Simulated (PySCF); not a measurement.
# NiH4Se4 (-2): ligand-field states, spin distribution, part 2 of 2

PySCF 2.14.0. Atoms count from 0. The steps go on from the part before.

## (7) Spin distribution: unrestricted DFT, spin states

Job settings and geometry (Å):

```
{"job": {"kind": "spin", "xc": "PBE0"}, "charge": -2, "metal": "Ni", "open_shell": "d8"}
Ni     0.000000     0.000000     0.000000
Se     1.646584     1.585502     0.852871
H      0.735966     2.525069     1.533834
Se    -1.646584    -1.585502     0.852871
H     -0.735966    -2.525069     1.533834
Se    -1.503455     1.442219    -1.281426
H     -2.658419     0.535777    -1.416023
Se     1.503455    -1.442219    -1.281426
H      2.658419    -0.535777    -1.416023
```

Level: unrestricted DFT energies of the spin multiplicities at one geometry, beside CASSCF and NEVPT2 of the metal shell.

What it wrote:

```text
multiplicity 3
final grid: 86824 points
cycle   1  E = -11239.9106601276  dE = -6.530e-02  |g| = 1.575e-01  |ddm| = 5.942e-01
cycle   2  E = -11239.9153794034  dE = -4.719e-03  |g| = 1.150e-01  |ddm| = 2.085e-01
cycle   3  E = -11239.9178613010  dE = -2.482e-03  |g| = 5.476e-02  |ddm| = 9.568e-02
cycle   4  E = -11239.9186236170  dE = -7.623e-04  |g| = 1.367e-02  |ddm| = 2.431e-02
cycle   5  E = -11239.9192331885  dE = -6.096e-04  |g| = 8.675e-03  |ddm| = 5.132e-02
cycle   6  E = -11239.9195305929  dE = -2.974e-04  |g| = 5.450e-03  |ddm| = 3.246e-02
cycle   7  E = -11239.9198187097  dE = -2.881e-04  |g| = 5.239e-03  |ddm| = 4.332e-02
cycle   8  E = -11239.9199579857  dE = -1.393e-04  |g| = 5.369e-03  |ddm| = 3.677e-02
cycle   9  E = -11239.9200057292  dE = -4.774e-05  |g| = 2.401e-03  |ddm| = 2.106e-02
cycle  10  E = -11239.9200172553  dE = -1.153e-05  |g| = 1.093e-03  |ddm| = 6.848e-03
cycle  11  E = -11239.9200272921  dE = -1.004e-05  |g| = 1.001e-03  |ddm| = 7.817e-03
cycle  12  E = -11239.9200349701  dE = -7.678e-06  |g| = 4.679e-04  |ddm| = 8.909e-03
cycle  13  E = -11239.9200382626  dE = -3.292e-06  |g| = 5.138e-04  |ddm| = 6.801e-03
cycle  14  E = -11239.9200391287  dE = -8.660e-07  |g| = 2.238e-04  |ddm| = 2.369e-03
converged SCF energy = -11239.9200391287
multiplicity 1
final grid: 86824 points
cycle   1  E = -11239.8365539172  dE = -7.990e-02  |g| = 3.788e-01  |ddm| = 8.572e-01
cycle   2  E = -11239.1016023457  dE =  7.350e-01  |g| = 1.871e+00  |ddm| = 1.083e+00
cycle   3  E = -11239.8733937503  dE = -7.718e-01  |g| = 1.309e-01  |ddm| = 7.958e-01
cycle   4  E = -11239.8787293865  dE = -5.336e-03  |g| = 4.424e-02  |ddm| = 1.262e-01
cycle   5  E = -11239.8792994653  dE = -5.701e-04  |g| = 1.262e-02  |ddm| = 3.567e-02
cycle   6  E = -11239.8793517593  dE = -5.229e-05  |g| = 1.442e-03  |ddm| = 1.179e-02
cycle   7  E = -11239.8793581159  dE = -6.357e-06  |g| = 1.753e-03  |ddm| = 4.407e-03
cycle   8  E = -11239.8793659431  dE = -7.827e-06  |g| = 1.689e-03  |ddm| = 6.661e-03
cycle   9  E = -11239.8793694877  dE = -3.545e-06  |g| = 1.077e-03  |ddm| = 4.901e-03
cycle  10  E = -11239.8793707440  dE = -1.256e-06  |g| = 1.395e-04  |ddm| = 4.168e-03
cycle  11  E = -11239.8793707613  dE = -1.731e-08  |g| = 1.046e-04  |ddm| = 4.464e-04
converged SCF energy = -11239.8793707613
```

Run time: 66 s. Hardware: 1 thread of Arm Neoverse V2, shared host; peak memory 1.1 GiB.

## (8) Ligand-field states: state-averaged CASSCF (basis x2c-TZVPall) in water

The job, as its differences from that of step 7:

```diff
@@ -1,2 +1,2 @@
-{"job": {"kind": "spin", "xc": "PBE0"}, "charge": -2, "metal": "Ni", "open_shell": "d8"}
+{"job": {"kind": "lf", "basis": "x2c-TZVPall", "nevpt": true, "solvent": "water"}, "charge": -2, "metal": "Ni", "open_shell": "d8"}
 Ni     0.000000     0.000000     0.000000
```

Level: state-averaged CASSCF of the metal d shell, SC-NEVPT2 on the averaged canonical orbitals, state-interaction spin-orbit coupling.

What it wrote:

```text
basis functions 264, electrons 170, active (8e, 5o)
stage 1: DIIS on the effective Fock matrix, level shift 0.30
cycle   1  E = -11216.1749653760  dE = -1.122e+04  max|g| = 4.667e+00
cycle   2  E = -11207.7297891094  dE =  8.445e+00  max|g| = 4.477e+00
cycle   3  E = -11151.3551902249  dE =  5.637e+01  max|g| = 1.311e+01
cycle   4  E = -11231.5836598908  dE = -8.023e+01  max|g| = 1.962e+00
cycle   5  E = -11232.4288719556  dE = -8.452e-01  max|g| = 1.073e+00
cycle   6  E = -11234.0455934050  dE = -1.617e+00  max|g| = 1.484e-01
cycle   7  E = -11233.7058832586  dE =  3.397e-01  max|g| = 4.083e-01
cycle   8  E = -11233.7773941898  dE = -7.151e-02  max|g| = 2.750e-01
cycle   9  E = -11233.9051860555  dE = -1.278e-01  max|g| = 1.278e-01
cycle  10  E = -11233.9871621774  dE = -8.198e-02  max|g| = 9.427e-02
cycle  11  E = -11233.9947898677  dE = -7.628e-03  max|g| = 2.831e-02
...
cycle  48  E = -11234.0711719356  dE = -3.738e-02  max|g| = 9.072e-02
cycle  50  E = -11234.1178663551  dE = -4.669e-02  max|g| = 6.071e-02
cycle  51  E = -11234.1360583410  dE = -1.819e-02  max|g| = 2.888e-02
cycle  53  E = -11234.1367510652  dE = -6.927e-04  max|g| = 2.299e-02
cycle  54  E = -11234.1369598047  dE = -2.087e-04  max|g| = 6.190e-03
cycle  55  E = -11234.1369989886  dE = -3.918e-05  max|g| = 8.342e-04
cycle  56  E = -11234.1370014742  dE = -2.486e-06  max|g| = 2.842e-04
cycle  57  E = -11234.1370020102  dE = -5.361e-07  max|g| = 9.044e-05
cycle  58  E = -11234.1370020327  dE = -2.246e-08  max|g| = 2.754e-05
cycle  59  E = -11234.1370020376  dE = -4.917e-09  max|g| = 1.137e-05
cycle  60  E = -11234.1370020379  dE = -3.183e-10  max|g| = 2.279e-06
converged average energy = -11234.1370020379

 mult deg   label        CASSCF/cm-1   NEVPT2/cm-1
   3   1   3B                  0.0           0.0
   3   1   3A               1156.7        2222.2
   3   1   3B               1447.1        2535.0
   3   1   3A               2667.1        4756.8
   3   1   3B               4039.3        7211.6
   3   1   3B               5001.1        8960.3
   3   1   3A               5719.2       10285.8
   1   1   1A              15981.9       13430.9
   1   1   1B              16775.1       15187.0
   1   1   1A              17281.9       16460.8
   1   1   1B              17738.1       17073.5
   3   1   3A              20414.0       19049.4
   1   1   1A              19553.9       20349.3
   3   1   3B              21960.0       21544.7
   3   1   3B              22216.9       21904.7
   1   1   1A              25435.6       24584.5
   1   1   1A              26018.8       25365.9
   1   1   1B              26156.1       25820.6
   1   1   1B              26844.6       27162.3
   1   1   1A              27194.0       28290.4
   1   1   1B              28146.8       28986.2
   1   1   1A              28440.7       29434.6
   1   1   1B              28639.0       29693.1
   1   1   1A              28630.7       29816.7
   1   1   1A              62564.5       55670.1

spin-orbit levels / cm-1
      0.00  x1  3B 0.93 3A 0.04
     33.34  x1  3B 0.93 3A 0.06
     63.21  x1  3B 0.95 3B 0.03
   1941.07  x1  3A 0.62 3B 0.36
   1984.29  x1  3A 0.54 3B 0.44
   2547.35  x1  3A 0.93 3B 0.05
   2745.08  x1  3B 0.94 3B 0.04
   3161.71  x1  3B 0.60 3A 0.37
   3345.20  x1  3B 0.53 3A 0.41 3B 0.05
   4801.26  x1  3A 0.90 3B 0.05
   4927.65  x1  3A 0.92 3B 0.05
   4969.24  x1  3A 0.96
   7376.88  x1  3B 0.95 3A 0.04
   7434.81  x1  3B 0.90 3A 0.05 3A 0.04
   7605.03  x1  3B 0.93 3A 0.04
   9020.27  x1  3B 0.86 3A 0.11
   9029.62  x1  3B 0.85 3A 0.13
   9315.93  x1  3B 0.97
  10661.52  x1  3A 0.95 3B 0.04
  10771.37  x1  3A 0.86 3B 0.13
  10810.31  x1  3A 0.83 3B 0.11 3B 0.03
  13713.55  x1  1A 0.96
  15416.00  x1  1B 0.95
  16671.57  x1  1A 0.94
  17133.89  x1  1B 0.88 3A 0.09
  19346.16  x1  3A 0.95
  19374.76  x1  3A 0.96
  19487.44  x1  3A 0.91 1B 0.09
  20048.84  x1  1A 0.72 3B 0.16 3B 0.11
  21743.77  x1  3B 0.76 3B 0.21
```

It took 93 s on 1 thread of Arm Neoverse V2, shared host; peak memory 1 GiB.

Key values:

| quantity | value |
| --- | --- |
| spin-orbit constant ζ | 627 cm⁻¹ |

Powder susceptibility:

```csv
T (K),χT (cm³ K/mol),μ(eff)
2,0.119,0.98
20,1.057,2.91
100,1.680,3.67
300,1.803,3.80
```

## (9) Ligand-field states: state-averaged CASSCF (avg hs) in water

The job, as its differences from that of step 8:

```diff
@@ -1,2 +1,2 @@
-{"job": {"kind": "lf", "basis": "x2c-TZVPall", "nevpt": true, "solvent": "water"}, "charge": -2, "metal": "Ni", "open_shell": "d8"}
+{"job": {"kind": "lf", "basis": {"metal": "x2c-TZVPall", "ligand": "x2c-SVPall"}, "nevpt": true, "solvent": "water", "avg": "hs"}, "charge": -2, "metal": "Ni", "open_shell": "d8"}
 Ni     0.000000     0.000000     0.000000
```

Method: state-averaged CASSCF of the metal d shell, SC-NEVPT2 on the averaged canonical orbitals, state-interaction spin-orbit coupling.

What it wrote:

```text
basis functions 196, electrons 170, active (8e, 5o)
stage 1: DIIS on the effective Fock matrix, level shift 0.30
cycle   1  E = -11215.5228443203  dE = -1.122e+04  max|g| = 4.798e+00
cycle   2  E = -11209.0729872557  dE =  6.450e+00  max|g| = 4.353e+00
cycle   3  E = -11169.5299015967  dE =  3.954e+01  max|g| = 1.276e+01
cycle   4  E = -11229.8931625955  dE = -6.036e+01  max|g| = 2.191e+00
cycle   5  E = -11230.6446457621  dE = -7.515e-01  max|g| = 1.274e+00
cycle   6  E = -11232.3668324941  dE = -1.722e+00  max|g| = 1.901e-01
cycle   7  E = -11231.9761276398  dE =  3.907e-01  max|g| = 4.999e-01
cycle   8  E = -11231.8363264698  dE =  1.398e-01  max|g| = 5.751e-01
cycle   9  E = -11231.7339041288  dE =  1.024e-01  max|g| = 6.456e-01
cycle  10  E = -11231.6884896600  dE =  4.541e-02  max|g| = 6.833e-01
cycle  11  E = -11231.7233901324  dE = -3.490e-02  max|g| = 6.523e-01
cycle  12  E = -11231.9819732209  dE = -2.586e-01  max|g| = 4.373e-01
cycle  13  E = -11232.1845670847  dE = -2.026e-01  max|g| = 2.076e-01
cycle  14  E = -11232.2728438817  dE = -8.828e-02  max|g| = 1.077e-01
cycle  15  E = -11232.3352571376  dE = -6.241e-02  max|g| = 6.929e-02
stage 2: quasi-Newton rotations from the point of smallest gradient
cycle  17  E = -11232.3920113682  dE = -5.675e-02  max|g| = 8.618e-02
cycle  18  E = -11232.4354925095  dE = -4.348e-02  max|g| = 9.002e-02
cycle  20  E = -11232.4531570760  dE = -1.766e-02  max|g| = 8.255e-02
cycle  21  E = -11232.4544381304  dE = -1.281e-03  max|g| = 5.372e-02
cycle  22  E = -11232.4563308829  dE = -1.893e-03  max|g| = 5.545e-03
cycle  23  E = -11232.4563574439  dE = -2.656e-05  max|g| = 7.831e-04
cycle  24  E = -11232.4563609535  dE = -3.510e-06  max|g| = 3.560e-04
cycle  25  E = -11232.4563612998  dE = -3.463e-07  max|g| = 1.308e-04
cycle  26  E = -11232.4563613435  dE = -4.370e-08  max|g| = 4.085e-05
cycle  27  E = -11232.4563613474  dE = -3.869e-09  max|g| = 1.409e-05
cycle  28  E = -11232.4563613478  dE = -4.493e-10  max|g| = 4.067e-06
converged average energy = -11232.4563613478

 mult deg   label        CASSCF/cm-1   NEVPT2/cm-1
   3   1   3B                  0.0           0.0
   3   1   3A               1131.2        2041.4
   3   1   3B               1435.2        2382.4
   3   1   3A               2715.6        4586.1
   3   1   3B               4083.2        6897.7
   3   1   3B               5112.6        8647.0
   3   1   3A               5802.0        9854.7
   1   1   1A              16122.7       13530.9
   1   1   1B              16927.1       15222.6
   1   1   1A              17387.6       16337.9
   1   1   1B              17857.4       16961.7
   3   1   3A              20583.8       18944.9
   1   1   1A              19706.5       20137.4
   3   1   3B              22124.1       21364.7
   3   1   3B              22355.3       21704.8
   1   1   1A              25651.0       24525.3
   1   1   1A              26232.0       25336.5
   1   1   1B              26354.3       25726.8
   1   1   1B              27026.7       27009.2
   1   1   1A              27358.3       28014.9
   1   1   1B              28336.8       28785.9
   1   1   1A              28615.0       29190.3
   1   1   1B              28810.2       29446.2
   1   1   1A              28799.4       29551.5
   1   1   1A              62951.3       55650.3

spin-orbit levels / cm-1
      0.00  x1  3B 0.93 3A 0.05
     34.18  x1  3B 0.92 3A 0.07
     70.16  x1  3B 0.95 3B 0.03
   1778.88  x1  3A 0.63 3B 0.36
   1825.64  x1  3A 0.54 3B 0.44
   2392.15  x1  3A 0.92 3B 0.06
   2610.57  x1  3B 0.94 3B 0.04
   3016.22  x1  3B 0.61 3A 0.36
   3209.79  x1  3B 0.53 3A 0.40 3B 0.06
   4636.94  x1  3A 0.89 3B 0.06
   4767.55  x1  3A 0.91 3B 0.06
   4813.49  x1  3A 0.96
   7076.24  x1  3B 0.94 3A 0.04
   7142.22  x1  3B 0.90 3A 0.06 3A 0.04
   7321.26  x1  3B 0.93 3A 0.05
   8706.36  x1  3B 0.85 3A 0.13
   8715.80  x1  3B 0.83 3A 0.15
   9026.82  x1  3B 0.96
  10257.22  x1  3A 0.95 3B 0.04
  10380.70  x1  3A 0.84 3B 0.14
  10424.06  x1  3A 0.82 3B 0.13 3B 0.03
  13815.84  x1  1A 0.96
  15453.19  x1  1B 0.94
  16561.55  x1  1A 0.94
  17033.39  x1  1B 0.88 3A 0.09
  19257.90  x1  3A 0.95
  19290.95  x1  3A 0.96 1B 0.03
  19399.76  x1  3A 0.90 1B 0.09
  19856.52  x1  1A 0.73 3B 0.16 3B 0.11
  21576.29  x1  3B 0.75 3B 0.22
```

It took 29 s on 1 thread of Arm Neoverse V2, shared host; peak memory 0.78 GiB.

In short:

| quantity | value |
| --- | --- |
| spin-orbit constant ζ | 630 cm⁻¹ |

Powder susceptibility:

| T (K) | χT (cm³ K/mol) | μ(eff) |
| --- | --- | --- |
| 2 | 0.118 | 0.97 |
| 20 | 1.049 | 2.90 |
| 100 | 1.720 | 3.71 |
| 300 | 1.855 | 3.85 |

## (10) Ligand field across the series

From the NEVPT2 states (cm⁻¹; the spread is that of the fitted one-electron ligand-field levels):

| step | setting | ground state | next state | orbital spread | Racah B | ζ | μ(eff), 300 K |
| --- | --- | --- | --- | --- | --- | --- | --- |
| 3 | as given | 3B | 3A at 2193 | 7465 | 1042 | 626 | 3.79 |
| 8 | basis x2c-TZVPall | 3B | 3A at 2222 | 7279 | 1039 | 627 | 3.80 |
| 9 | avg hs | 3B | 3A at 2041 | 7090 | 1043 | 630 | 3.85 |

## (11) Outcome

What follows sums up all 2 parts.

```
                                                                 quantity                 value
                                                              point group                    C2
                                     rotational constants (main isotopes)  0.47, 0.41, 0.32 GHz
           spin-orbit constant ζ (step 3, state-averaged CASSCF in water)              626 cm⁻¹
ground multiplicity, μ(eff) at 300 K (step 3, 4 donors at 2.44 to 2.45 Å)            3, 3.79 μB
ground multiplicity, μ(eff) at 300 K (step 8, 4 donors at 2.44 to 2.45 Å)            3, 3.80 μB
ground multiplicity, μ(eff) at 300 K (step 9, 4 donors at 2.44 to 2.45 Å)            3, 3.85 μB
```

What this shows: The optimisation took 14 steps and gained 0.264 eV; among the close pairs (by a distance rule), Ni0–Se5 changed most, from 2.421 to 2.446 Å. In step 3, χT goes from 0.12 at 2 K to 1.80 cm³ K/mol at 300 K, as higher levels fill or mix in. The spread of the ligand-field levels runs from 7090 cm⁻¹ (avg hs) to 7465 cm⁻¹ (as given); μ(eff) at 300 K: 3.79 to 3.85 μB.
